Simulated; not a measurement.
# Li2CaVC6N6: from a guess to a relaxed structure

Aim: relax a trial structure of Li2CaVC6N6 and see where it ends.

Method: DFT PBE, scalar-relativistic, plane waves, PAW.

### 1 The structure to begin with

It takes space group Fm-3m (No. 225, cubic). The conventional cell has a = 10.567 Å, b = 10.567 Å, c = 10.567 Å, α = 90.00°, β = 90.00°, γ = 90.00°. Li (site symmetry -43m) has 12 C at 3.77 Å and 12 N at 3.79 Å in its first shell of neighbours. Around Ca (site symmetry m-3m) lie 6 C at 2.11 Å. Around V (site symmetry m-3m) lie 6 N at 2.01 Å. C (site symmetry 4mm) has 1 N at 1.17 Å in its first shell of neighbours. Around N (site symmetry 4mm) lie 1 C at 1.17 Å and 1 V at 2.01 Å.

Structure file:

```
Li Ca V C N
1.0
     0.00000    5.28350    5.28350
     5.28350    0.00000    5.28350
     5.28350    5.28350    0.00000
Li Ca V C N
2 1 1 6 6
Direct
  0.25000 0.25000 0.25000
  0.75000 0.75000 0.75000
  0.00000 0.00000 0.00000
  0.50000 0.50000 0.50000
  0.80070 0.19930 0.19930
  0.19930 0.80070 0.19930
  0.19930 0.19930 0.80070
  0.19930 0.80070 0.80070
  0.80070 0.19930 0.80070
  0.80070 0.80070 0.19930
  0.68998 0.31002 0.31002
  0.31002 0.68998 0.31002
  0.31002 0.31002 0.68998
  0.31002 0.68998 0.68998
  0.68998 0.31002 0.68998
  0.68998 0.68998 0.31002
```

Recipe of the guess: cyanide-bridged rock-salt net of two metals, 2 guest cations a cell (Fm-3m, No. 225). The dimensions are guesses.

### 2 A first look at the guess

input.yaml reads:

```yaml
crystal:
  lattice:
    - [0.0, 5.2835, 5.2835]
    - [5.2835, 0.0, 5.2835]
    - [5.2835, 5.2835, 0.0]
  atoms:
    - { symbol: Li, position: [0.25, 0.25, 0.25] }
    - { symbol: Li, position: [0.75, 0.75, 0.75] }
    - { symbol: Ca, position: [0.0, 0.0, 0.0] }
    - { symbol: V, position: [0.5, 0.5, 0.5], spin: 2.0 }
    - { symbol: C, position: [0.80070029, 0.19929971, 0.19929971] }
    - { symbol: C, position: [0.19929971, 0.80070029, 0.19929971] }
    - { symbol: C, position: [0.19929971, 0.19929971, 0.80070029] }
    - { symbol: C, position: [0.19929971, 0.80070029, 0.80070029] }
    - { symbol: C, position: [0.80070029, 0.19929971, 0.80070029] }
    - { symbol: C, position: [0.80070029, 0.80070029, 0.19929971] }
    - { symbol: "N", position: [0.68997823, 0.31002177, 0.31002177] }
    - { symbol: "N", position: [0.31002177, 0.68997823, 0.31002177] }
    - { symbol: "N", position: [0.31002177, 0.31002177, 0.68997823] }
    - { symbol: "N", position: [0.31002177, 0.68997823, 0.68997823] }
    - { symbol: "N", position: [0.68997823, 0.31002177, 0.68997823] }
    - { symbol: "N", position: [0.68997823, 0.68997823, 0.31002177] }
basis:
  ecutwfc: 420
kpoints:
  mp_grid: { grid: [4, 4, 4] }
hamiltonian:
  xc: pbe
scf:
  occupations: { method: gaussian, width: 0.1 }
  lower_state_search: "off"
output:
  forces: true
  stress: true
  eigenvalues: true
  populations: true
magnetization:
  spin_polarized: true
```

Command:

```sh
$ dft run input.yaml --threads 1 --pin off --max-ram 2560MiB --backend cpu --events-out ev --progress --plain --runs-dir out
```

Standard output, cut to the lines that bear on the results:

```text
Warning: RAYON_NUM_THREADS=1 ignored (pool sized by the plan → 1); use --threads N
[...]
Pseudopotentials: kind: paw
Pseudopotential: Li, paw, valence charge 3, recommended cutoff 420 eV (normal), Li.paw
Pseudopotential: Ca, paw, valence charge 10, recommended cutoff 420 eV (normal), Ca.paw
Pseudopotential: V, paw, valence charge 13, recommended cutoff 420 eV (normal), V.paw
Pseudopotential: C, paw, valence charge 4, recommended cutoff 420 eV (normal), C.paw
Pseudopotential: N, paw, valence charge 5, recommended cutoff 420 eV (normal), N.paw
Functional definition: PBE
[...]
Crystal: 16 atoms, lattice volume = 294.982 Å³
[...]
        0.000000      12.370943       0.000000
       -0.000000      -0.000000      12.370943
  P = ⅓ Tr σ = 12.3709 GPa (123.709 kbar)
--- Band table (eV; the first three rows and the last of 16) ---
[...]
--- Löwdin populations: 16 sites ---
  site symbol       q [e]    m [muB]
     0     Li      2.1244     0.0074
     1     Li      2.1244     0.0074
     2     Ca      8.3890    -0.0013
     3      V     12.0626     2.3192
     4      C      4.3108     0.1475
     5      C      4.3108     0.1475
     6      C      4.3108     0.1475
     7      C      4.3108     0.1475
     8      C      4.3108     0.1475
     9      C      4.3108     0.1475
    10      N      5.2625    -0.0429
    11      N      5.2625    -0.0429
    12      N      5.2625    -0.0429
    13      N      5.2625    -0.0429
    14      N      5.2625    -0.0429
    15      N      5.2625    -0.0429
  spilling = 0.010358 (of n_electrons = 83.000000)
```

Wall time 28 s (1 thread of Intel Xeon Platinum 8223CL at 3.00GHz (Skylake/Cascade Lake), shared host); peak memory 0.78 GiB.

By site:

| atom | moment in the atom's sphere (μB) | Löwdin electrons |
| --- | --- | --- |
| Li1 | 0.01 | 2.12 |
| Li2 | 0.01 | 2.12 |
| Ca3 | 0.01 | 8.39 |
| V4 | 1.63 | 12.06 |
| C5 | 0.03 | 4.31 |
| C6 | 0.03 | 4.31 |
| C7 | 0.03 | 4.31 |
| C8 | 0.03 | 4.31 |
| C9 | 0.03 | 4.31 |
| C10 | 0.03 | 4.31 |
| N11 | -0.02 | 5.26 |
| N12 | -0.02 | 5.26 |
| N13 | -0.02 | 5.26 |
| N14 | -0.02 | 5.26 |
| N15 | -0.02 | 5.26 |
| N16 | -0.02 | 5.26 |

The Löwdin counts miss 0.86 of the 83 electrons, which the atomic orbitals do not span, so they are no charges.

The probe gives pressure 12.4 GPa, largest force 3.40 eV/Å, gap on this mesh 0.31 eV. A cheap, loose relaxation comes first.

(Part 1 of 3 ends here.)
